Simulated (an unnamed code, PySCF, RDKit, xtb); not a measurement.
**[CH3AlFO2]+: from the formula to a structure**

Only the formula [CH3AlFO2]+ is given (charge +1). Aim: find the structure of lowest free energy at 400 K, then its properties.

The funnel: GFN2-xTB relaxations, single points with a density functional, relaxations at B3LYP-D3(BJ)/6-311G**, harmonic vibrations, and a last energy at a higher level. All values are calculated.

7 further runs of the same task are left out: 7 set aside as unsound or not needed.

## Step 1: Possible bonding patterns

All bonding patterns within simple valence rules are listed by program: one Lewis structure each, at most two rings and one unusual centre or charged pair. O–O, O–halogen and N–halogen bonds and N–N–N chains are not drawn. That gives 33 candidates.

c019 [OH2+][Al]1[O][C@@H]1F; c093 [OH][Al]1[OH+][C@@H]1F; c128 O[CH+][Al]([OH])[F]; c170 F[C@@H]1[O][AlH][OH+]1; c186 [OH2+][C@]1(F)[O][AlH]1; c303 O[C@]([OH2+])(F)[Al] (triplet); c360 [CH2+][O][Al]([OH])[F]; c431 O[C@@H]1[OH+][Al]1[F]; c438 O[C@]([OH2+])(F)[Al]; c447 [OH2+][C@@H]1[O][Al]1[F]; c474 O[C@H](F)[OH+][Al] (triplet); c517 O[C+](F)[O][AlH2]; c536 O[C@H](F)[OH+][Al]; c549 O=C[OH+][AlH][F]; c550 O=[C](F)[AlH][OH2+]; c551 O[C+](O)[AlH][F]; c598 [OH][AlH][O][CH+]F; c612 O=C(F)[OH+][AlH2]; c647 [OH][Al]([OH])[CH+]F; c654 O[C@]1(F)[OH+][AlH]1; c669 O[CH+][O][AlH][F]; c674 [OH2+][C@H](F)[O][Al]; c682 O=[C]([OH2+])[AlH][F]; c712 O[C@H](F)[O][AlH+]; c724 O[CH](O)[Al+][F]; c730 [OH][Al+][C@H](O)F; c732 [OH2+][C@H](F)[O][Al] (triplet); c872 [F][Al]1[O]C[OH+]1; c917 [OH][AlH][C+](O)F; c930 [OH][Al+][O]CF; c935 OC[O][Al+][F]; c949 O=[CH][Al]([OH2+])[F]; c980 O[C](O)(F)[AlH+].

Candidates are built by distance geometry, with a force field where one applies, in up to four conformers (letters a to d). 7 starts with atoms placed at random are added, to find patterns that the rules miss.

## Step 2: First filter: tight binding

All 50 starts are relaxed the same way. One of them, c669a (enumerated, embedded by distance geometry and UFF), in full:

Contents of start.xyz:

```xyz
8
c669a
C     -0.868082     0.871780     0.632546
Al    -2.719175    -0.342931    -0.783267
F     -3.326095     0.653232    -2.158667
O     -0.507830     2.129947     0.303956
O     -2.209816     0.478229     0.829892
H     -0.362396     2.052249    -0.682998
H     -0.126017     0.133134     1.010009
H     -2.549501    -1.890552    -0.960060
```

Run with:

```sh
$ xtb start.xyz --gfn 2 --opt --chrg 1
```

Output (excerpt; [...] marks lines left out):

```text
* xtb version 6.7.1
[...]
          :  # basis functions                  29          :
[...]
          :  # electrons                        28          :
[...]
          :  Hamiltonian                  GFN2-xTB          :
[...]
          :  net charge                          1          :
          :  unpaired electrons                  0          :
[...]
   *** convergence criteria satisfied after 13 iterations ***
[...]
   *** GEOMETRY OPTIMIZATION CONVERGED AFTER 26 ITERATIONS ***
[...]
   *** convergence criteria satisfied after 3 iterations ***
[...]
         ::                     SUMMARY                     ::
         :::::::::::::::::::::::::::::::::::::::::::::::::::::
         :: total energy             -17.286774582340 Eh    ::
         :: gradient norm              0.000199829896 Eh/a0 ::
         :: HOMO-LUMO gap              3.297347628148 eV    ::
         ::.................................................::
         :: SCC energy               -17.399810282261 Eh    ::
         :: -> isotropic ES            0.168225598031 Eh    ::
         :: -> anisotropic ES         -0.002200256364 Eh    ::
         :: -> anisotropic XC         -0.005864993643 Eh    ::
         :: -> dispersion             -0.002788118156 Eh    ::
         :: repulsion energy           0.113035699921 Eh    ::
         :: add. restraining           0.000000000000 Eh    ::
         :: total charge               1.000000000000 e     ::
         :::::::::::::::::::::::::::::::::::::::::::::::::::::
[...]
        14        2.0000           -0.6453193             -17.5600 (HOMO)
        15                         -0.5241440             -14.2627 (LUMO)
[...]
          | TOTAL ENERGY              -17.286774582340 Eh   |
          | GRADIENT NORM               0.000199829896 Eh/α |
          | HOMO-LUMO GAP               3.297347628148 eV   |
           -------------------------------------------------
[...]
```

## Step 3: What the search left

50 of the 50 relaxations converged; 12 ended on a minimum already found. 38 distinct structures remain, the lowest 22 here:

```tsv
label	start	SMILES after	spin	energy (kcal/mol)	note
c669a	drawn	O[CH+][O][AlH][F]	singlet	0.0	
c360a	drawn	[CH2][O][Al]([OH])[F] ‡	singlet	3.9	
c549a	drawn	O[CH+][O][AlH][F]	singlet	4.2	bonds changed
c367	random	[H][H][AlH]([F])[O][C][O] ‡	singlet	10.9	
c935a	drawn	[F][Al]1[O][CH2][OH]1 ‡	singlet	14.1	bonds changed
c598b	drawn and random	[OH][AlH][O][CH][F] ‡	singlet	27.8	
c550b	drawn	[O][C][AlH]([OH2])[F] ‡	singlet	31.4	bonds changed
c930a	drawn	[OH][Al]1[O][CH2][F]1 ‡	singlet	33.7	bonds changed
c439	random	[FH][AlH]1[O][CH][O]1 ‡	singlet	36.0	
c128a	drawn	O[CH+][Al]([OH])[F]	singlet	36.2	
c431a	drawn	[OH][CH][Al]([OH])[F] ‡	singlet	38.0	bonds changed
c551a	drawn	O[C+](O)[AlH][F]	singlet	43.4	
c949a	drawn	O=[CH][Al]([OH2+])[F]	singlet	43.5	
c712a	drawn	[F][CH]1[O][AlH][OH]1 ‡	singlet	51.0	bonds changed
c612a	drawn	O[C+](F)[O][AlH2]	singlet	54.1	bonds changed
c517a	drawn	O[C+](F)[O][AlH2]	singlet	56.1	
c129	random	[C][O][AlH]([OH])[FH] ‡	singlet	58.3	
c093a	drawn	[OH][Al]1[OH][CH]1[F] ‡	singlet	61.6	
c013	random and drawn	[OH][AlH][C]([OH])[F] ‡	singlet	64.0	
c019a	drawn	[OH2][Al][O][CH][F] ‡	singlet	67.0	bonds changed
c730a	drawn	[OH][Al][CH]([OH])[F] ‡	singlet	68.6	
c917a	drawn	[OH][AlH][C+](O)F	singlet	70.0
```

‡ marks the bonded skeleton alone, with all bonds drawn single: no Lewis structure was assigned that passes a check against the bond lengths.

GFN2-xTB has no spin polarisation, so it can't rank spin states and is rough for open shells.

## Step 4: Second filter: single points

A choice of the minima (the low ones first, few conformers of a pattern, up to a cap) and the lowest that fell apart get a single point at r2SCAN-D4/def2-SVP on the tight-binding geometry, and one at HF/STO-3G for comparison. The lowest singlets are also tried as triplets at the same geometry (label ending in t). The first, c669a:

Contents of input.yaml:

```yaml
crystal:
  periodic: [false, false, false]
  atoms:
    - symbol: C
      position_ang: [-0.686769, 0.846003, 0.628223]
    - symbol: Al
      position_ang: [-2.797554, -0.511677, -1.033919]
    - symbol: F
      position_ang: [-3.318701, 0.632475, -2.070914]
    - symbol: O
      position_ang: [-0.313619, 2.006595, 0.335383]
    - symbol: O
      position_ang: [-1.542811, 0.185637, 0.001565]
    - symbol: H
      position_ang: [-0.726972, 2.443871, -0.447140]
    - symbol: H
      position_ang: [-0.192076, 0.416245, 1.514317]
    - symbol: H
      position_ang: [-3.090409, -1.934061, -0.736103]
basis:
  gaussian:
    orbitals: def2-SVP
total_charge: 1
hamiltonian:
  xc: {name: r2SCAN}
  dispersion: d4
scf:
  lower_state_search: "off"
```

Run with:

```sh
$ dft run input.yaml --threads 2 --pin off --max-ram 4350MiB --events-out events.jsonl --progress --plain --runs-dir runs
```

Output (excerpt; [...] marks lines left out):

```text
Warning: RAYON_NUM_THREADS=2 ignored (pool sized by the plan → 2); use --threads N
Functional definition: r2SCAN
  name "r2SCAN"
[...]
959 factors; their error is unknown
[...]
mean field -14476.51529478 eV, -532.0021245488 hartree, gradient 4.7e-6 eV, S^2 0.000000; 0 other end points of the search recorded, 0 dependent functions left out
reference -14476.51530642 eV, -532.0021249764 hartree; 23, 23 occupied and 66, 66 virtual orbitals, 959 factors
Total energy: -14476.54270880 eV, -532.0031319953 hartree
Checks for a lower state left out: stability, starts, cluster_reference, orbital_swaps, neighbouring_geometries, increment
```

Run time: 1.5 s. Hardware: 2 threads of Arm Neoverse V1, shared host.

Relative energies in kcal/mol, each column from its lowest structure that stays in one piece:

```tsv
label	SMILES	spin	GFN2-xTB	HF/STO-3G	r2SCAN-D4/def2-SVP
c360a	[CH2][O][Al]([OH])[F] ‡	singlet	3.9	35.2	0.0
c549a	O[CH+][O][AlH][F]	singlet	4.2	30.8	9.6
c935a	[F][Al]1[O][CH2][OH]1 ‡	singlet	14.1	0.0	10.4
c669a	O[CH+][O][AlH][F]	singlet	0.0	34.8	11.3
c550b	[O][C][AlH]([OH2])[F] ‡	singlet	31.4	18.7	18.5
c439	[FH][AlH]1[O][CH][O]1 ‡	singlet	36.0	26.5	26.8
c930a	[OH][Al]1[O][CH2][F]1 ‡	singlet	33.7	27.0	27.9
c128a	O[CH+][Al]([OH])[F]	singlet	36.2	69.2	30.7
c598b	[OH][AlH][O][CH][F] ‡	singlet	27.8	51.9	33.4
c431a	[OH][CH][Al]([OH])[F] ‡	singlet	38.0	75.4	35.9
c367	[H][H][AlH]([F])[O][C][O] ‡	singlet	10.9	93.7	47.6
c360at	[CH2][O][Al]([OH])[F] ‡	triplet	–	–	87.1
c474c	[OH][Al].[OH][CH][F] ‡	triplet	144.8	138.5	130.8
c935at	[F][Al]1[O][CH2][OH]1 ‡	triplet	–	–	146.3
c549at	O[CH+][O][AlH][F]	triplet	–	–	147.0
```

‡ marks the bonded skeleton alone, with all bonds drawn single: no Lewis structure was assigned that passes a check against the bond lengths.

## Step 5: Relaxing the best candidates

5 candidates are relaxed at B3LYP-D3(BJ)/6-311G** (chosen among the lowest in one piece). The first, c360a:

Contents of input.yaml:

```yaml
crystal:
  periodic: [false, false, false]
  atoms:
    - {symbol: C, position_ang: [0.668568, 2.525321, 0.454635]}
    - {symbol: Al, position_ang: [-1.981069, 1.145949, 0.266519]}
    - {symbol: F, position_ang: [-2.828493, 2.123360, -0.707989]}
    - {symbol: O, position_ang: [-0.395911, 1.941037, 0.400616]}
    - {symbol: O, position_ang: [-1.917825, -0.194491, 1.155732]}
    - {symbol: H, position_ang: [1.471985, 2.310406, -0.266131]}
    - {symbol: H, position_ang: [0.860429, 3.284634, 1.226273]}
    - {symbol: H, position_ang: [-2.230720, -1.006936, 1.544120]}
basis:
  gaussian: {orbitals: 6-311G_st__st_-spherical.json}
relax: {f_tol: 0.003}
scf: {lower_state_search: off}
hamiltonian: {xc: {name: B3LYP}, dispersion: d3bj}
total_charge: 1
```

The basis set 6-311G** is read from a file made from the Basis Set Exchange's data (not shown).

Run with:

```sh
$ dft run input.yaml --threads 2 --pin off --max-ram 4350MiB --events-out events.jsonl --progress --plain --runs-dir runs
```

Output:

```text
Warning: RAYON_NUM_THREADS=2 ignored (pool sized by the plan → 2); use --threads N
The last accepted step is kept in runs//last_step.txt (removed where the run ends without a failure and the disk answers)
Functional definition: B3LYP
  name "B3LYP"
  parameter a0 = 0.2
  parameter ax = 0.72
  parameter ac = 0.81
  exchange = (1 - a0 - ax)*slater_x + ax*b88_x + a0*exact_x
  correlation = (1 - ac)*vwn_rpa_c + ac*lyp_c
these checks for a lower state are left out or cut short: stability, starts, cluster_reference, orbital_swaps, neighbouring_geometries, increment
1011 factors; their error is unknown
mean field evaluation 1: about -14471.3763 eV, gradient 1.2e2 eV
mean field evaluation 2: about -14408.7775 eV, gradient 2.1e2 eV
mean field evaluation 4: about -14492.3185 eV, gradient 1.4e1 eV
mean field evaluation 8: about -14492.6282 eV, gradient 1.7e-1 eV
mean field evaluation 16: about -14492.6096 eV, gradient 1.2e-4 eV
mean field -14492.60962300 eV, -532.5935802016 hartree, gradient 3.5e-6 eV, S^2 0.000000; 0 other end points of the search recorded, 0 dependent functions left out
the calculation of the forces begins
reference -14492.60990625 eV, -532.5935906107 hartree; 23, 23 occupied and 93, 93 virtual orbitals, 1011 factors
relax step   1: F+E_penalty+E_count = -14492.81148591 eV  Δ(F+E_penalty+E_count) = +0.000e0 eV  max|allowed force component| = 9.850e-1 eV/Å  Δτ_max = 0.0000 Å  (16 SCF iters, accepted)
these checks for a lower state are left out or cut short: stability, starts, cluster_reference, orbital_swaps, neighbouring_geometries, increment
1011 factors; their error is unknown
mean field -14492.63523999 eV, -532.5945216085 hartree, gradient 1.0e-6 eV, S^2 0.000000; 0 other end points of the search recorded, 0 dependent functions left out
the calculation of the forces begins
reference -14492.63552313 eV, -532.5945320140 hartree; 23, 23 occupied and 93, 93 virtual orbitals, 1011 factors
relax step   2: F+E_penalty+E_count = -14492.83597850 eV  Δ(F+E_penalty+E_count) = -2.449e-2 eV  max|allowed force component| = 4.751e-1 eV/Å  Δτ_max = 0.0242 Å  (21 SCF iters, accepted)
these checks for a lower state are left out or cut short: stability, starts, cluster_reference, orbital_swaps, neighbouring_geometries, increment
1011 factors; their error is unknown
mean field evaluation 32: about -14492.6281 eV, gradient 2.3e-6 eV
mean field -14492.62811576 eV, -532.5942597979 hartree, gradient 2.4e-6 eV, S^2 0.000000; 0 other end points of the search recorded, 0 dependent functions left out
the calculation of the forces begins
reference -14492.62839882 eV, -532.5942702002 hartree; 23, 23 occupied and 93, 93 virtual orbitals, 1011 factors
relax step   3: F+E_penalty+E_count = -14492.82642248 eV  Δ(F+E_penalty+E_count) = +9.556e-3 eV  max|allowed force component| = 1.029e0 eV/Å  Δτ_max = 0.0669 Å  (20 SCF iters, rejected (line search))
[... from here on, the SCF cycles and remarks between the steps are left out ...]
relax step   4: F+E_penalty+E_count = -14492.85326416 eV  Δ(F+E_penalty+E_count) = -1.729e-2 eV  max|allowed force component| = 1.522e-1 eV/Å  Δτ_max = 0.0335 Å  (22 SCF iters, accepted)
relax step   5: F+E_penalty+E_count = -14492.86982634 eV  Δ(F+E_penalty+E_count) = -1.656e-2 eV  max|allowed force component| = 2.222e-1 eV/Å  Δτ_max = 0.0886 Å  (20 SCF iters, accepted)
relax step   6: F+E_penalty+E_count = -14492.87418144 eV  Δ(F+E_penalty+E_count) = -4.355e-3 eV  max|allowed force component| = 1.976e-1 eV/Å  Δτ_max = 0.0181 Å  (20 SCF iters, accepted)
relax step   7: F+E_penalty+E_count = -14492.88248049 eV  Δ(F+E_penalty+E_count) = -8.299e-3 eV  max|allowed force component| = 3.628e-1 eV/Å  Δτ_max = 0.0789 Å  (20 SCF iters, accepted)
relax step   8: F+E_penalty+E_count = -14492.88400639 eV  Δ(F+E_penalty+E_count) = -1.526e-3 eV  max|allowed force component| = 1.923e-1 eV/Å  Δτ_max = 0.0355 Å  (21 SCF iters, accepted)
relax step   9: F+E_penalty+E_count = -14492.88564818 eV  Δ(F+E_penalty+E_count) = -1.642e-3 eV  max|allowed force component| = 5.740e-2 eV/Å  Δτ_max = 0.0137 Å  (21 SCF iters, accepted)
relax step  10: F+E_penalty+E_count = -14492.88564906 eV  Δ(F+E_penalty+E_count) = -8.765e-7 eV  max|allowed force component| = 3.576e-2 eV/Å  Δτ_max = 0.0058 Å  (21 SCF iters, accepted)
relax step  11: F+E_penalty+E_count = -14492.88569694 eV  Δ(F+E_penalty+E_count) = -4.789e-5 eV  max|allowed force component| = 4.642e-2 eV/Å  Δτ_max = 0.0153 Å  (20 SCF iters, accepted)
relax step  12: F+E_penalty+E_count = -14492.88603017 eV  Δ(F+E_penalty+E_count) = -3.332e-4 eV  max|allowed force component| = 8.953e-2 eV/Å  Δτ_max = 0.0347 Å  (21 SCF iters, accepted)
relax step  13: F+E_penalty+E_count = -14492.88754035 eV  Δ(F+E_penalty+E_count) = -1.510e-3 eV  max|allowed force component| = 6.570e-2 eV/Å  Δτ_max = 0.0630 Å  (20 SCF iters, accepted)
relax step  14: F+E_penalty+E_count = -14492.88652450 eV  Δ(F+E_penalty+E_count) = +1.016e-3 eV  max|allowed force component| = 1.572e-1 eV/Å  Δτ_max = 0.0123 Å  (22 SCF iters, rejected (line search))
relax step  15: F+E_penalty+E_count = -14492.88780615 eV  Δ(F+E_penalty+E_count) = -2.658e-4 eV  max|allowed force component| = 2.789e-2 eV/Å  Δτ_max = 0.0060 Å  (22 SCF iters, accepted)
relax step  16: F+E_penalty+E_count = -14492.89043558 eV  Δ(F+E_penalty+E_count) = -2.629e-3 eV  max|allowed force component| = 7.046e-2 eV/Å  Δτ_max = 0.0745 Å  (21 SCF iters, accepted)
relax step  17: F+E_penalty+E_count = -14492.89094318 eV  Δ(F+E_penalty+E_count) = -5.076e-4 eV  max|allowed force component| = 3.945e-2 eV/Å  Δτ_max = 0.0125 Å  (21 SCF iters, accepted)
relax step  18: F+E_penalty+E_count = -14492.89385806 eV  Δ(F+E_penalty+E_count) = -2.915e-3 eV  max|allowed force component| = 1.724e-1 eV/Å  Δτ_max = 0.0999 Å  (21 SCF iters, accepted)
relax step  19: F+E_penalty+E_count = -14492.88959849 eV  Δ(F+E_penalty+E_count) = +4.260e-3 eV  max|allowed force component| = 4.513e-1 eV/Å  Δτ_max = 0.0550 Å  (21 SCF iters, rejected (line search))
relax step  20: F+E_penalty+E_count = -14492.89496144 eV  Δ(F+E_penalty+E_count) = -1.103e-3 eV  max|allowed force component| = 1.318e-2 eV/Å  Δτ_max = 0.0267 Å  (21 SCF iters, accepted)
relax step  21: F+E_penalty+E_count = -14492.89243993 eV  Δ(F+E_penalty+E_count) = +2.522e-3 eV  max|allowed force component| = 2.367e-1 eV/Å  Δτ_max = 0.0976 Å  (20 SCF iters, rejected (line search))
relax step  22: F+E_penalty+E_count = -14492.89530137 eV  Δ(F+E_penalty+E_count) = -3.399e-4 eV  max|allowed force component| = 4.133e-3 eV/Å  Δτ_max = 0.0310 Å  (21 SCF iters, accepted)
relax step  23: F+E_penalty+E_count = -14492.89493248 eV  Δ(F+E_penalty+E_count) = +3.689e-4 eV  max|allowed force component| = 8.075e-2 eV/Å  Δτ_max = 0.0398 Å  (21 SCF iters, rejected (line search))
relax step  24: F+E_penalty+E_count = -14492.89534757 eV  Δ(F+E_penalty+E_count) = -4.620e-5 eV  max|allowed force component| = 1.692e-2 eV/Å  Δτ_max = 0.0194 Å  (21 SCF iters, accepted)
relax step  25: F+E_penalty+E_count = -14492.89536074 eV  Δ(F+E_penalty+E_count) = -1.317e-5 eV  max|allowed force component| = 1.048e-2 eV/Å  Δτ_max = 0.0021 Å  (14 SCF iters, accepted)
relax step  26: F+E_penalty+E_count = -14492.89538672 eV  Δ(F+E_penalty+E_count) = -2.598e-5 eV  max|allowed force component| = 4.856e-3 eV/Å  Δτ_max = 0.0065 Å  (22 SCF iters, accepted)
relax step  27: F+E_penalty+E_count = -14492.89539763 eV  Δ(F+E_penalty+E_count) = -1.092e-5 eV  max|allowed force component| = 8.410e-3 eV/Å  Δτ_max = 0.0104 Å  (21 SCF iters, accepted)
relax step  28: F+E_penalty+E_count = -14492.89540107 eV  Δ(F+E_penalty+E_count) = -3.433e-6 eV  max|allowed force component| = 1.105e-2 eV/Å  Δτ_max = 0.0050 Å  (14 SCF iters, accepted)
relax step  29: F+E_penalty+E_count = -14492.89540414 eV  Δ(F+E_penalty+E_count) = -3.068e-6 eV  max|allowed force component| = 9.337e-3 eV/Å  Δτ_max = 0.0058 Å  (14 SCF iters, accepted)
relax step  30: F+E_penalty+E_count = -14492.89540272 eV  Δ(F+E_penalty+E_count) = +1.420e-6 eV  max|allowed force component| = 8.750e-3 eV/Å  Δτ_max = 0.0019 Å  (14 SCF iters, rejected (line search))
these checks for a lower state are left out or cut short: stability, starts, cluster_reference, orbital_swaps, neighbouring_geometries, increment
1011 factors; their error is unknown
mean field evaluation 224: about -14492.6933 eV, gradient 1.1e-6 eV
mean field -14492.69327536 eV, -532.5966543690 hartree, gradient 1.1e-6 eV, S^2 0.000000; 0 other end points of the search recorded, 0 dependent functions left out
the calculation of the forces begins
reference -14492.69356031 eV, -532.5966648408 hartree; 23, 23 occupied and 93, 93 virtual orbitals, 1011 factors
relax step  31: F+E_penalty+E_count = -14492.89540712 eV  Δ(F+E_penalty+E_count) = -2.989e-6 eV  max|allowed force component| = 1.310e-3 eV/Å  Δτ_max = 0.0009 Å  (14 SCF iters, accepted)
Total energy: -14492.89569208 eV, -532.6040930463 hartree
Atom 0 at     0.675472     2.556496     0.496982 Å, force    -0.000824    -0.000926     0.000192 eV/Å
Atom 1 at    -1.955258     1.167863     0.295758 Å, force    -0.000751     0.000685    -0.000791 eV/Å
Atom 2 at    -2.908747     1.976863    -0.755054 Å, force     0.000722    -0.000714     0.000972 eV/Å
Atom 3 at    -0.496714     2.217713     0.639077 Å, force     0.001310     0.000369    -0.000620 eV/Å
Atom 4 at    -1.767077    -0.217730     1.167652 Å, force    -0.000857    -0.000298    -0.000488 eV/Å
Atom 5 at     1.323958     2.053819    -0.229034 Å, force    -0.000379     0.000477     0.000466 eV/Å
Atom 6 at     1.064879     3.375143     1.109734 Å, force     0.000045     0.000003    -0.000069 eV/Å
Atom 7 at    -2.289549    -1.000885     1.348660 Å, force     0.000736     0.000403     0.000337 eV/Å
Dipole moment:     0.979500     0.116604     0.203919 e Å
Checks for a lower state left out: stability, starts, cluster_reference, orbital_swaps, neighbouring_geometries, increment
```

Run time: 64 s. Hardware: 2 threads of Arm Neoverse V1, shared host.

Energy change by step (eV): 0.0000, -0.0245, -0.0149, -0.0418, -0.0583, -0.0627, -0.0710, -0.0725, -0.0742, -0.0742, -0.0742, -0.0745, -0.0761, -0.0750, -0.0763, -0.0789, -0.0795, -0.0824, -0.0781, -0.0835, -0.0810, -0.0838, -0.0834, -0.0839, -0.0839, -0.0839, -0.0839, -0.0839, -0.0839, -0.0839.

After the run. Bond lengths: Al2–F3 1.633 Å, C1–O4 1.228 Å, Al2–O4 1.830 Å, Al2–O5 1.648 Å, C1–H6 1.096 Å, C1–H7 1.094 Å, O5–H8 0.959 Å. Angles: F3–Al2–O4 107.6°, F3–Al2–O5 145.4°, O4–Al2–O5 107.0°, C1–O4–Al2 153.8°, O4–C1–H6 121.0°, O4–C1–H7 118.8°, Al2–O5–H8 136.4°, H6–C1–H7 120.2°.

[end of part 1 of 3]
